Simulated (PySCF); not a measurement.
# C6H6N2O: a tour of settings, part 2 of 2

PySCF 2.14.0. Atoms count from 0. Earlier steps stand in the parts before.

### Step 4. Shielding tensors: LDA/SBKJC-VDZ

The job: settings as JSON, then the geometry in Å.

```
{"job": {"kind": "nmr", "xc": "LDA", "basis": "SBKJC-VDZ", "pop": true, "scf": {"max_cycle": 61}}, "charge": 2, "multiplicity": 5}
N      3.749924     0.960392    -0.368373
C      2.677542     0.574834    -0.246185
C      1.360303     0.106195    -0.096758
C      0.984577    -1.154107     0.129432
C     -0.500385    -1.260246     0.230541
N     -0.941450     0.107934     0.034791
C     -2.213687     0.533287     0.039381
O     -2.554400     1.678749    -0.125142
C      0.171405     1.020303    -0.177231
H      1.629303    -2.007901     0.231797
H     -0.810435    -1.647905     1.210306
H     -0.908363    -1.929012    -0.539205
H     -2.928203    -0.292971     0.213056
H      0.089371     1.517605    -1.151235
H      0.190084     1.800833     0.592913
```

Method: LDA/SBKJC-VDZ.

Log:

```text
NotImplementedError: this response code serves closed shells only; the SCF ended at -71.70363110 Eh with <S^2> = 6.0136
```

Run time: 46 s. Hardware: 1 thread of Intel Xeon Platinum 8488C, shared host; peak memory 0.37 GiB.

Why it failed: The input makes an open shell, and this response code serves closed shells alone. Besides, the charge was set to +2 and the multiplicity was changed in this input. The remedy is to restore the closed-shell charge and spin, or use an unrestricted response code, and undo the other change.

### Step 5. J couplings: BHandHLYP/6-31++G** in tetrahydrofuran

Settings changed since step 4:

```diff
@@ -1,2 +1,2 @@
-{"job": {"kind": "nmr", "xc": "LDA", "basis": "SBKJC-VDZ", "pop": true, "scf": {"max_cycle": 61}}, "charge": 2, "multiplicity": 5}
+{"job": {"kind": "j", "xc": "BHandHLYP", "basis": "6-31++G**", "solvent": "tetrahydrofuran", "scf": {"damp": 0.1}}, "charge": 0, "multiplicity": 1}
 N      3.749924     0.960392    -0.368373
```

Level: BHandHLYP/6-31++G** indirect spin-spin coupling, non-relativistic, IEF-PCM tetrahydrofuran.

Log:

```text
damping 0.10 in the first 6 cycles
final grid: 132672 points
cycle   1  E = -416.5780271313  dE =  2.040e+00  |g| = 8.253e-01  |ddm| = 6.208e+00
cycle   2  E = -416.5049651101  dE =  7.306e-02  |g| = 1.072e+00  |ddm| = 5.232e+00
cycle   3  E = -416.4102220897  dE =  9.474e-02  |g| = 1.285e+00  |ddm| = 4.244e+00
cycle   4  E = -416.1494349022  dE =  2.608e-01  |g| = 1.675e+00  |ddm| = 6.149e+00
cycle   5  E = -415.8890855088  dE =  2.603e-01  |g| = 2.044e+00  |ddm| = 7.674e+00
cycle   6  E = -414.2907568781  dE =  1.598e+00  |g| = 3.256e+00  |ddm| = 1.317e+01
cycle   7  E = -412.0250637859  dE =  2.266e+00  |g| = 4.521e+00  |ddm| = 1.490e+01
cycle   8  E = -416.6600467008  dE = -4.635e+00  |g| = 6.227e-01  |ddm| = 9.253e+00
cycle   9  E = -416.6968756255  dE = -3.683e-02  |g| = 4.130e-01  |ddm| = 2.190e+00
cycle  10  E = -416.7335499843  dE = -3.667e-02  |g| = 4.514e-02  |ddm| = 9.488e-01
cycle  11  E = -416.7338689432  dE = -3.190e-04  |g| = 2.591e-02  |ddm| = 1.152e-01
cycle  12  E = -416.7340132947  dE = -1.444e-04  |g| = 6.249e-03  |ddm| = 9.782e-02
cycle  13  E = -416.7340231822  dE = -9.887e-06  |g| = 2.488e-03  |ddm| = 1.574e-02
cycle  14  E = -416.7340245412  dE = -1.359e-06  |g| = 1.042e-03  |ddm| = 5.218e-03
cycle  15  E = -416.7340247983  dE = -2.571e-07  |g| = 3.276e-04  |ddm| = 6.210e-03
cycle  16  E = -416.7340248319  dE = -3.361e-08  |g| = 8.994e-05  |ddm| = 1.335e-03
cycle  17  E = -416.7340248339  dE = -1.931e-09  |g| = 2.060e-05  |ddm| = 3.534e-04
cycle  18  E = -416.7340248340  dE = -1.271e-10  |g| = 7.092e-06  |ddm| = 1.114e-04
converged SCF energy = -416.7340248340

Indirect spin-spin couplings (Hz)
  i      j    bonds     total        FC       PSO       DSO        SD
  0 N    9 H    4      1.750     1.598     0.071     0.080         -
  0 N   10 H    5     -2.026    -2.044    -0.091     0.110         -
  0 N   11 H    5     -2.033    -2.052    -0.091     0.110         -
  0 N   13 H    4      1.324     1.297    -0.045     0.072         -
  0 N   14 H    4      1.323     1.296    -0.044     0.071         -
  1 C    9 H    3      7.642     7.511     0.070     0.061         -
  1 C   10 H    4     -6.229    -6.175     0.181    -0.235         -
  1 C   11 H    4     -6.261    -6.206     0.181    -0.235         -
  1 C   12 H    5      0.613     0.664     0.177    -0.228         -
  1 C   13 H    3      4.175     4.116    -0.041     0.100         -
  1 C   14 H    3      4.178     4.119    -0.042     0.101         -
  2 C    9 H    2     -7.869    -6.345    -1.129    -0.394         -
  2 C   10 H    3     14.443    14.660     0.088    -0.305         -
  2 C   11 H    3     14.446    14.664     0.086    -0.304         -
  2 C   12 H    4      0.186     0.307     0.199    -0.319         -
  2 C   13 H    2    -12.129   -12.156    -0.010     0.037         -
  2 C   14 H    2    -12.132   -12.160    -0.010     0.038         -
  3 C    9 H    1    195.684   195.402    -0.574     0.856         -
  3 C   10 H    2    -15.050   -14.956    -0.024    -0.070         -
  3 C   11 H    2    -15.105   -15.012    -0.023    -0.069         -
  3 C   13 H    3     12.127    12.383     0.095    -0.351         -
  3 C   14 H    3     12.126    12.381     0.095    -0.351         -
  4 C    9 H    2      5.907     6.142     0.017    -0.251         -
  4 C   10 H    1    173.732   172.518     0.246     0.969         -
  4 C   11 H    1    173.681   172.465     0.247     0.969         -
  4 C   12 H    3      0.715     0.616    -0.072     0.171         -
  4 C   13 H    3     -1.064    -0.896     0.186    -0.354         -
  4 C   14 H    3     -1.055    -0.887     0.186    -0.355         -
  5 N    9 H    3     -3.778    -3.804    -0.144     0.170         -
  5 N   10 H    2      1.066     1.128    -0.054    -0.007         -
  5 N   11 H    2      1.075     1.136    -0.054    -0.008         -
  5 N   12 H    2    -12.795   -13.325     0.502     0.028         -
  5 N   13 H    2      1.368     1.486    -0.092    -0.025         -
  5 N   14 H    2      1.374     1.492    -0.093    -0.025         -
  6 C    9 H    4      0.579     0.694     0.237    -0.352         -
  6 C   10 H    3      1.133     1.270    -0.158     0.021         -
  6 C   11 H    3      1.125     1.262    -0.158     0.020         -
  6 C   12 H    1    211.880   211.249    -0.595     1.225         -
  6 C   13 H    3      1.106     1.311    -0.173    -0.032         -
  6 C   14 H    3      1.106     1.312    -0.174    -0.032         -
  7 O    9 H    5     -0.220    -0.313    -0.089     0.182         -
  7 O   10 H    4     -0.748    -1.071     0.138     0.185         -
  7 O   11 H    4     -0.753    -1.076     0.137     0.185         -
  7 O   12 H    2     -5.995    -7.626     1.263     0.368         -
  7 O   13 H    4     -1.119    -1.287     0.239    -0.070         -
  7 O   14 H    4     -1.120    -1.288     0.239    -0.071         -
  8 C    9 H    3      6.545     6.717     0.328    -0.500         -
  8 C   10 H    3     -1.602    -1.432     0.183    -0.353         -
  8 C   11 H    3     -1.622    -1.452     0.182    -0.352         -
  8 C   12 H    3      4.031     4.251     0.286    -0.506         -
  8 C   13 H    1    176.254   175.069     0.130     1.056         -
  8 C   14 H    1    176.231   175.045     0.130     1.056         -
  9 H   10 H    3      5.480     5.655     0.584    -0.759         -
  9 H   11 H    3      5.484     5.660     0.586    -0.762         -
  9 H   12 H    5     -0.371    -0.067     0.791    -1.096         -
  9 H   13 H    4     -5.196    -4.567     1.221    -1.850         -
  9 H   14 H    4     -5.192    -4.563     1.220    -1.849         -
 10 H   11 H    2    -26.523   -26.179     1.657    -2.002         -
 10 H   12 H    4     -0.183    -0.462    -0.592     0.871         -
 10 H   13 H    4      8.072     8.723     1.492    -2.143         -
 10 H   14 H    4      5.239     5.560     0.667    -0.988         -
 11 H   12 H    4     -0.186    -0.464    -0.590     0.867         -
 11 H   13 H    4      5.284     5.603     0.663    -0.982         -
 11 H   14 H    4      8.087     8.738     1.493    -2.144         -
 12 H   13 H    4     -1.927    -1.327     1.150    -1.751         -
 12 H   14 H    4     -1.928    -1.326     1.152    -1.753         -
 13 H   14 H    2    -22.285   -22.061     1.456    -1.681         -
```

It took 56 s on 1 thread of Intel Xeon Platinum 8488C, shared host; peak memory 1.1 GiB.

The basis is not made for couplings: without tight functions at the nuclei these values are rough.

This run: J(C6,H12) 211.9 Hz, J(C3,H9) 195.7 Hz, J(C8,H13) 176.2 Hz (means over like pairs).

### Step 6. NMR shieldings: PBE0/MINI in chloroform

Settings changed since step 5:

```diff
@@ -1,2 +1,2 @@
-{"job": {"kind": "j", "xc": "BHandHLYP", "basis": "6-31++G**", "solvent": "tetrahydrofuran", "scf": {"damp": 0.1}}, "charge": 0, "multiplicity": 1}
+{"job": {"kind": "nmr", "xc": "PBE0", "basis": "MINI", "solvent": "chloroform", "pop": false, "scf": {"conv": 1e-11}}, "charge": 0, "multiplicity": 1}
 N      3.749924     0.960392    -0.368373
```

With the program's defaults for keys left out, this is: GIAO PBE0/MINI NMR shielding, non-relativistic, IEF-PCM chloroform.

Log:

```text
final grid: 132672 points
cycle   1  E = -413.0532248835  dE =  2.241e+00  |g| = 6.602e-01  |ddm| = 6.562e+00
cycle   2  E = -412.6190508400  dE =  4.342e-01  |g| = 1.430e+00  |ddm| = 2.942e+00
cycle   3  E = -413.2114180481  dE = -5.924e-01  |g| = 9.855e-02  |ddm| = 1.975e+00
cycle   4  E = -413.2130708128  dE = -1.653e-03  |g| = 6.424e-02  |ddm| = 1.947e-01
cycle   5  E = -413.2140936612  dE = -1.023e-03  |g| = 2.209e-02  |ddm| = 1.003e-01
cycle   6  E = -413.2142330316  dE = -1.394e-04  |g| = 2.104e-03  |ddm| = 2.631e-02
cycle   7  E = -413.2142341526  dE = -1.121e-06  |g| = 7.694e-04  |ddm| = 3.601e-03
cycle   8  E = -413.2142343446  dE = -1.920e-07  |g| = 9.043e-05  |ddm| = 1.331e-03
cycle   9  E = -413.2142343465  dE = -1.875e-09  |g| = 4.526e-05  |ddm| = 1.971e-04
cycle  10  E = -413.2142343472  dE = -6.763e-10  |g| = 8.654e-06  |ddm| = 8.177e-05
cycle  11  E = -413.2142343472  dE = -2.171e-11  |g| = 1.923e-06  |ddm| = 1.621e-05
cycle  12  E = -413.2142343472  dE = -2.046e-12  |g| = 3.594e-07  |ddm| = 3.302e-06
converged SCF energy = -413.2142343472

GIAO shielding tensors (ppm)
atom      isotropic    diamagn.    paramagn.     s11        s22        s33       span
  0 N      -13.240     317.819    -331.059   -160.152   -133.161    253.594    413.746
  1 C      146.131     259.212    -113.081     71.822     74.900    291.671    219.848
  2 C      134.030     239.651    -105.621     60.096    159.363    182.632    122.536
  3 C       98.419     244.058    -145.638     14.698     98.434    182.126    167.428
  4 C      165.705     236.536     -70.831    154.476    161.878    180.760     26.284
  5 N      212.934     297.247     -84.313    125.985    180.023    332.794    206.809
  6 C      117.121     246.324    -129.203     39.105    155.322    156.936    117.831
  7 O     -187.632     383.267    -570.899   -773.786   -245.465    456.354   1230.141
  8 C      166.515     235.604     -69.089    153.071    160.610    185.865     32.794
  9 H       22.914      27.301      -4.387     19.958     21.820     26.965      7.007
 10 H       25.862      25.484       0.377     19.605     24.493     33.487     13.882
 11 H       25.863      25.486       0.376     19.608     24.486     33.494     13.885
 12 H       21.686      26.100      -4.415     17.898     19.900     27.259      9.361
 13 H       26.063      25.058       1.005     19.303     26.144     32.741     13.438
 14 H       26.061      25.050       1.011     19.299     26.152     32.734     13.435
```

Run time: 8.8 s. Hardware: 1 thread of Intel Xeon Platinum 8488C, shared host; peak memory 0.59 GiB.

Key values: σ C3 98.4, C6 117.1, C2 134.0, C1 146.1, H12 21.69, H9 22.91 ppm.

### Step 7. Comparing the runs: NMR shifts

Isotropic shieldings (ppm) of some atoms, chosen among heavy atoms and hydrogens apart, with basis size and wall time:

| run | C6 | C2 | C1 | H12 | H9 | N5 | O7 | functions | time |
| --- | --- | --- | --- | --- | --- | --- | --- | --- | --- |
| WP04/IGLO-II | 20.8 | 59.0 | 66.4 | 24.50 | 26.06 | 122.1 | -97.5 | 234 | 42 s |
| PBE0/MINI in chloroform | 117.1 | 134.0 | 146.1 | 21.69 | 22.91 | 212.9 | -187.6 | 51 | 8.8 s |

### Step 8. Comparing the runs: spin-spin couplings

Couplings (Hz), each a mean over the pairs like the one named, with basis size and wall time:

| run | C6–H12 | C3–H9 | C8–H13 | C4–H10 | H10–H11 | H13–H14 | N5–H12 | functions | time |
| --- | --- | --- | --- | --- | --- | --- | --- | --- | --- |
| BLYP/6-31G* | 185.2 | 173.5 | 166.3 | 159.0 | -19.1 | -17.9 | -17.8 | 138 | 51 s |
| BHandHLYP/6-31++G** in tetrahydrofuran | 211.9 | 195.7 | 176.2 | 173.7 | -26.5 | -22.3 | -12.8 | 198 | 56 s |

### Step 9. Summary of results

What follows sums up all 2 parts.

| quantity | value |
| --- | --- |
| ¹³C shifts against TMS (WP04/IGLO-II) | 158.0, 148.8, 119.7, 112.4, 59.0, 57.8 ppm |
| ¹H shifts against TMS (WP04/IGLO-II, means over atoms taken as alike) | 8.01, 6.45, 4.47, 4.41 ppm |
| ¹⁵N shifts against NH3 (WP04/IGLO-II) | 307.8, 129.4 ppm |
| ¹⁷O shifts against H2O (WP04/IGLO-II) | 419.7 ppm |
| largest coupling of the table (BLYP/6-31G*) | ¹J(C,H) C6–H12, 185.2 Hz |
| range of the shielding of C6 | 20.8 to 117.1 ppm |
| range of J(C6,H12), mean over like pairs | 185.2 to 211.9 Hz |
| property runs in this session | 5, of which 1 failed and 1 gave unsound results |

Single values in the summary come from the first sound run of each kind (WP04/IGLO-II; BLYP/6-31G*), which need not be the best level. At WP04/IGLO-II: The largest span, 741 ppm, is at O7, where the paramagnetic term is -500 ppm. Of the pairs tabulated at BLYP/6-31G*, C6–H12 couples most strongly (185.2 Hz; Fermi contact 184.3 Hz). Couplings across rotatable bonds belong to this one conformer; where others are populated, the observed values are averages. In ppm, C6 moves most: its shielding spreads over 96.3 ppm, from 20.8 (WP04/IGLO-II) to 117.1 (PBE0/MINI in chloroform). A minimal basis is unusable for shieldings, so that end is no result. The coupling C6–H12, as a mean over pairs of its kind, runs from 185.2 Hz (BLYP/6-31G*) to 211.9 Hz (BHandHLYP/6-31++G** in tetrahydrofuran). Couplings from bases without tight functions are rough.
